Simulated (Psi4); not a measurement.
**CHClGeNO (SMILES O=C=[N][GeH][Cl]) at UBP86/cc-pVQZ (density fitting with def2-universal-jkfit, sweep point 3)**

Aim: the vertical ionisation energy of CHClGeNO at UBP86/cc-pVQZ (density fitting with def2-universal-jkfit, sweep point 3), from 2 runs. 

The calculation is run with Psi4 1.11.

## Step 1: Starting point

CHClGeNO has 6 atoms, charge 0, and is taken as a doublet. SMILES: `O=C=[N][GeH][Cl]`. The coordinates come from a PBE0-D4/def2-TZVP relaxation. This is one conformer, not always the lowest.

Bond lengths: O1–C2 1.162 Å, C2–N3 1.206 Å, N3–Ge4 1.830 Å, Ge4–Cl5 2.157 Å, Ge4–H6 1.549 Å. Angles: O1–C2–N3 176.3°, C2–N3–Ge4 138.6°, N3–Ge4–Cl5 107.6°, N3–Ge4–H6 105.4°, Cl5–Ge4–H6 108.2°.

## Step 2: The energy at UBP86/cc-pVQZ (density fitting with def2-universal-jkfit, sweep point 3)

Contents of chclgeno.inp:

```
memory 1.6 GB

molecule {
  0 2
  O      0.024100    -1.617100    -2.245100
  C     -0.242900    -1.020000    -1.284700
  N     -0.575200    -0.454300    -0.273000
  Ge    -0.153300     1.067300     0.651100
  Cl     1.946900     0.976200     1.132800
  H     -0.957700     0.983900     1.972700
  symmetry c1
}

set reference uks
set puream true
set scf_type df
set dft_radial_points 99
set dft_spherical_points 590
set maxiter 100
set df_basis_scf def2-universal-jkfit

E, wfn = energy("bp86/cc-pVQZ", return_wfn=True)
```

Launch:

```console
$ psi4 -i chclgeno.inp -o chclgeno.out -n 1
```

chclgeno.out:

```text
[...]
  Running in c1 symmetry.
[...]
  Nuclear repulsion =  387.020344748944240
[...]
  Multiplicity = 2
[...]
  Nalpha       = 36
  Nbeta        = 35
[...]
    Number of basis functions: 322
[...]
   @DF-UKS iter   1: -2704.48321737856531   -1.37015e+00   8.85615e-03 ADIIS/DIIS
[...]
   @DF-UKS iter  12: -2706.38134315966181   -1.55869e-07   6.86224e-07 DIIS
[...]
   @S^2 Observed:                7.517583687E-01
[...]
    Orbital Energies [Eh]
    ---------------------
    Alpha Occupied:
       1A   -397.248862     2A   -100.767507     3A    -49.249608
       4A    -43.862827     5A    -43.861948     6A    -43.861060
       7A    -18.827824     8A    -14.034212     9A    -10.034309
      10A     -9.200812    11A     -7.023711    12A     -7.017474
      13A     -7.016541    14A     -6.032010    15A     -4.248994
      16A     -4.247583    17A     -4.244597    18A     -1.158617
      19A     -1.156490    20A     -1.154709    21A     -1.153462
      22A     -1.152653    23A     -1.039232    24A     -0.873723
      25A     -0.763602    26A     -0.569942    27A     -0.470581
      28A     -0.438808    29A     -0.434194    30A     -0.422298
      31A     -0.367535    32A     -0.324913    33A     -0.309533
      34A     -0.298815    35A     -0.285299    36A     -0.218190
[...]
  @DF-UKS Final Energy: -2706.38134315966181
   => Energetics <=
    Nuclear Repulsion Energy =            387.0203447489442397
    One-Electron Energy =               -4529.4626654230442000
    Two-Electron Energy =                1564.9451525490385393
    DFT Exchange-Correlation Energy =    -128.8841750346000481
    Empirical Dispersion Energy =           0.0000000000000000
    VV10 Nonlocal Energy =                  0.0000000000000000
    Total Energy =                      -2706.3813431596618102
  UHF NO Occupations:
  HONO-2 :   34  A 1.9998721
  HONO-1 :   35  A 1.9994393
[...]
 Multipole Moments:
 ------------------------------------------------------------------------------------
     Multipole            Electronic (a.u.)      Nuclear  (a.u.)        Total (a.u.)
 ------------------------------------------------------------------------------------
 L = 1.  Multiply by 2.5417464519 to convert [e a0] to [Debye]
 Dipole X            :         -2.0340124            1.5411181           -0.4928943
 Dipole Y            :          6.2273979           -5.7010329            0.5263650
 Dipole Z            :          3.5180059           -3.1724372            0.3455687
 Magnitude           :                                                    0.7996391
[...]
```

It took 2.1 min on 1 thread of Intel Xeon at 2.60GHz (Ice Lake), shared host; peak memory 1.6 GiB.

## Step 3: The singlet cation, same level

Contents of calc.in:

```
memory 1.6 GB

molecule {
  1 1
  O      0.024100    -1.617100    -2.245100
  C     -0.242900    -1.020000    -1.284700
  N     -0.575200    -0.454300    -0.273000
  Ge    -0.153300     1.067300     0.651100
  Cl     1.946900     0.976200     1.132800
  H     -0.957700     0.983900     1.972700
  units angstrom
  symmetry c1
}

set puream true
set scf_type df
set dft_radial_points 99
set dft_spherical_points 590
set df_basis_scf def2-universal-jkfit

energy('bp86/cc-pVQZ')
```

Launch:

```console
$ psi4 calc.in calc.out -n 1
```

calc.out:

```text
[...]
  Running in c1 symmetry.
[...]
  Nuclear repulsion =  387.020344748944240
[...]
  Multiplicity = 1
[...]
  Nalpha       = 35
  Nbeta        = 35
[...]
    Number of basis functions: 322
[...]
   @DF-RKS iter   1: -2704.09579750904277   -9.82727e-01   8.84994e-03 ADIIS/DIIS
[...]
   @DF-RKS iter  13: -2706.05583370344993   -1.11262e-07   1.59413e-07 DIIS
[...]
    Orbital Energies [Eh]
    ---------------------
    Doubly Occupied:
       1A   -397.506993     2A   -100.995011     3A    -49.506475
       4A    -44.120803     5A    -44.118306     6A    -44.117376
       7A    -19.038974     8A    -14.261849     9A    -10.245458
      10A     -9.425715    11A     -7.249957    12A     -7.242609
      13A     -7.240273    14A     -6.288116    15A     -4.508060
      16A     -4.501804    17A     -4.498989    18A     -1.413307
      19A     -1.412678    20A     -1.410610    21A     -1.406505
      22A     -1.405750    23A     -1.239332    24A     -1.092577
      25A     -0.977682    26A     -0.792633    27A     -0.666547
      28A     -0.646431    29A     -0.635146    30A     -0.632361
      31A     -0.581986    32A     -0.533487    33A     -0.516241
      34A     -0.505730    35A     -0.490919
[...]
  @DF-RKS Final Energy: -2706.05583370344993
   => Energetics <=
    Nuclear Repulsion Energy =            387.0203447489442397
    One-Electron Energy =               -4513.0351110975561824
    Two-Electron Energy =                1548.4952782036921235
    DFT Exchange-Correlation Energy =    -128.5363455585297174
    Empirical Dispersion Energy =           0.0000000000000000
    VV10 Nonlocal Energy =                  0.0000000000000000
    Total Energy =                      -2706.0558337034499345
[...]
 Multipole Moments:
 ------------------------------------------------------------------------------------
     Multipole            Electronic (a.u.)      Nuclear  (a.u.)        Total (a.u.)
 ------------------------------------------------------------------------------------
 L = 1.  Multiply by 2.5417464519 to convert [e a0] to [Debye]
 Dipole X            :         -2.2273492            1.5411181           -0.6862312
 Dipole Y            :          6.4094479           -5.7010329            0.7084150
 Dipole Z            :          3.5203693           -3.1724372            0.3479320
 Magnitude           :                                                    1.0458593
[...]
```

Run time: 95 s. Hardware: 1 thread of Intel Xeon at 2.60GHz (Ice Lake), shared host; peak memory 1.6 GiB.

## Step 4: What came out

At UBP86/cc-pVQZ (density fitting with def2-universal-jkfit, sweep point 3):

| quantity | value |
| --- | --- |
| doublet CHClGeNO: total energy | -2706.38134 Eh |
| doublet CHClGeNO: dipole moment | 2.03 D |
| doublet CHClGeNO: HOMO energy (highest over α and β) | -5.94 eV |
| doublet CHClGeNO: LUMO energy (lowest over α and β) | -4.86 eV |
| doublet CHClGeNO: ⟨S²⟩ | 0.752 |
| singlet cation: total energy | -2706.05583 Eh |
| singlet cation: HOMO energy | -13.36 eV |
| singlet cation: LUMO energy | -11.72 eV |
| singlet cation: HOMO–LUMO gap | 1.64 eV |
| vertical ionisation energy (to the singlet cation) | 8.858 eV |

**Reading.** The vertical ionisation energy comes to 8.86 eV (855 kJ/mol). Only the singlet of the ionised species was computed; a triplet could lie lower.
